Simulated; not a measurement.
# K3Cd: one candidate structure, part 3 of 3

Aim: relax K3Cd from this start, AlF3 type (R-3c, No. 167), and see where it ends.

DFT PBE, scalar-relativistic, plane waves, PAW. Earlier steps stand in the parts before.

### 4 Changing settings: xc_grid 1

Contents of input.yaml:

```yaml
crystal:
  lattice:
    - [4.2968286075, 2.4807751531, 7.8807256349]
    - [-4.2968286075, 2.4807751531, 7.8807256349]
    - [0.0, -4.9615503065, 7.8807256348]
  atoms:
    - { symbol: K, position: [0.0622950574, 0.4377049426, 0.75] }
    - { symbol: K, position: [0.75, 0.0622950574, 0.4377049426] }
    - { symbol: K, position: [0.4377049426, 0.75, 0.0622950574] }
    - { symbol: K, position: [0.9377049426, 0.5622950574, 0.25] }
    - { symbol: K, position: [0.25, 0.9377049426, 0.5622950574] }
    - { symbol: K, position: [0.5622950574, 0.25, 0.9377049426] }
    - { symbol: Cd, position: [0.5, 0.5, 0.5] }
    - { symbol: Cd, position: [0.0, 0.0, 0.0] }
basis:
  ecutwfc: 420
  xc_grid: 1
kpoints:
  mp_grid: { grid: [6, 6, 6] }
hamiltonian:
  xc: pbe
scf:
  occupations: { method: gaussian, width: 0.1 }
output:
  forces: true
  eigenvalues: true
  stress: true
```

The run is started by

```
> dft run input.yaml --threads 1 --pin off --max-ram 2560MiB --backend cpu --events-out ev --progress --plain --runs-dir out
```

Standard output, cut to the lines that bear on the results:

```text
Warning: RAYON_NUM_THREADS=1 ignored (pool sized by the plan → 1); use --threads N
[...]
Pseudopotentials: kind: paw
Pseudopotential: K, paw, valence charge 9, recommended cutoff 420 eV (normal), K.paw
Pseudopotential: Cd, paw, valence charge 20, recommended cutoff 420 eV (normal), Cd.paw
Functional definition: PBE
[...]
Crystal: 8 atoms, lattice volume = 504.026 Å³
Basis set: ecut = 420 eV, 9855 PW (Γ)
[...]
  atom   5  K     -0.00048449     0.00083916     0.00000000
  atom   6  K     -0.00048449    -0.00083916    -0.00000000
  atom   7  Cd     0.00000000     0.00000000    -0.00000000
  atom   8  Cd     0.00000000     0.00000000    -0.00000000
[...]
--- Stress (GPa, compression-positive) ---
        0.008935      -0.000000       0.000000
        0.000000       0.008935      -0.000000
        0.000000      -0.000000       0.034914
  P = ⅓ Tr σ = 0.0176 GPa (0.176 kbar)
--- Band table (eV; the first three rows and the last of 32) ---
[...]
```

Wall time 55 s (1 thread of Arm Neoverse V1, shared host); peak memory 0.94 GiB.

| run | ending | energy change | pressure (GPa) | gap (eV) | force (eV/Å) | cycles | time |
| --- | --- | --- | --- | --- | --- | --- | --- |
| step 3 | converged | 0 | 0.0 | 0.00 | 0.00 | - | 8.2 min |
| variant | converged | 0.0 meV/atom | 0.0 | 0.00 | 0.00 | 10 | 55 s |

Changing the numerical grids hardly moves the energy: 0.0 meV/atom.

### 5 Second relaxation

Contents of input.yaml:

```yaml
crystal:
  lattice:
    - [4.2968286075, 2.4807751531, 7.8807256349]
    - [-4.2968286075, 2.4807751531, 7.8807256349]
    - [0.0, -4.9615503065, 7.8807256348]
  atoms:
    - { symbol: K, position: [0.0622950574, 0.4377049426, 0.75] }
    - { symbol: K, position: [0.75, 0.0622950574, 0.4377049426] }
    - { symbol: K, position: [0.4377049426, 0.75, 0.0622950574] }
    - { symbol: K, position: [0.9377049426, 0.5622950574, 0.25] }
    - { symbol: K, position: [0.25, 0.9377049426, 0.5622950574] }
    - { symbol: K, position: [0.5622950574, 0.25, 0.9377049426] }
    - { symbol: Cd, position: [0.5, 0.5, 0.5] }
    - { symbol: Cd, position: [0.0, 0.0, 0.0] }
basis:
  ecutwfc: 420
kpoints:
  mp_grid: { grid: [6, 6, 6] }
hamiltonian:
  xc: pbe
scf:
  occupations: { method: gaussian, width: 0.1 }
output:
  forces: true
  stress: true
  eigenvalues: true
relax:
  adjacent_minimum: "off"
  f_tol: 0.01
  max_steps: 80
  cell: { stress_tol: 0.05 }
```

The run is started by

```
> dft run input.yaml --threads 1 --pin off --max-ram 2560MiB --backend cpu --events-out ev --progress --plain --runs-dir out
```

Standard output, cut to the lines that bear on the results:

```text
Warning: RAYON_NUM_THREADS=1 ignored (pool sized by the plan → 1); use --threads N
[...]
[... 4 set-up lines as earlier in the session ...]
[...]
Crystal: 8 atoms, lattice volume = 504.026 Å³
[...]
    - { symbol: K, position: [0.75, 0.06229505740000002, 0.43770494260000004] }
    - { symbol: K, position: [0.4377049425999999, 0.7499999999999999, 0.062295057399999965] }
    - { symbol: K, position: [0.9377049425999999, 0.5622950573999999, 0.25000000000000006] }
    - { symbol: K, position: [0.24999999999999994, 0.9377049425999999, 0.5622950573999999] }
    - { symbol: K, position: [0.5622950574, 0.25, 0.9377049426] }
    - { symbol: Cd, position: [0.49999999999999994, 0.49999999999999994, 0.49999999999999994] }
    - { symbol: Cd, position: [0.0, 0.0, 0.0] }
```

Run time: 2.1 min. Hardware: 1 thread of Arm Neoverse V1, shared host; peak memory 1 GiB.

Step by step:

```
step  E - E(step 1) (eV/cell)  largest force component (eV/Å)  pressure (GPa)  volume (Å³)
   1                   0.0000                          0.0010            0.02       504.03
   2                   0.0000                          0.0010            0.02       504.03
```

Step 1 is the start. Step 2 repeats the geometry before it on a plane-wave basis chosen anew for that cell, so its energy need not be comparable with the rows above.

Lengths and angles in the start's conventional setting:

|  | before | after | change |
| --- | --- | --- | --- |
| a (Å) | 8.594 | 8.594 | 0.0 % |
| b (Å) | 8.594 | 8.594 | 0.0 % |
| c (Å) | 23.642 | 23.642 | 0.0 % |
| volume (Å³/atom) | 63.00 | 63.00 | 0.0 % |
| shortest distance (Å) | 3.555 | 3.555 | 0.0 % |
| space group (0.01 Å) | R-3c | R-3c | same |

Forces and stress were held to the start's 12 operations: a distortion of lower symmetry was not tested.

### 6 Results

This closing draws on all 3 parts. Changes of volume or cell count from the first structure of part 1.

Formation energies count from the elements, computed with the same settings in runs not shown here.

| quantity | value |
| --- | --- |
| cell (conventional) | a = 8.594 Å, b = 8.594 Å, c = 23.642 Å, α = 90.00°, β = 90.00°, γ = 120.00° |
| space group | R-3c (No. 167) |
| volume | 63.00 Å³/atom |
| gap on the mesh | none (metal) |
| formation energy from the elements | +0.041 eV/atom |

In words: The space group stayed R-3c, and from the first guess the volume went from 55.20 to 63.00 Å³/atom. The formation energy of +0.04 eV/atom is positive, so the elements lie lower than this structure; another structure of the compound can lie lower.
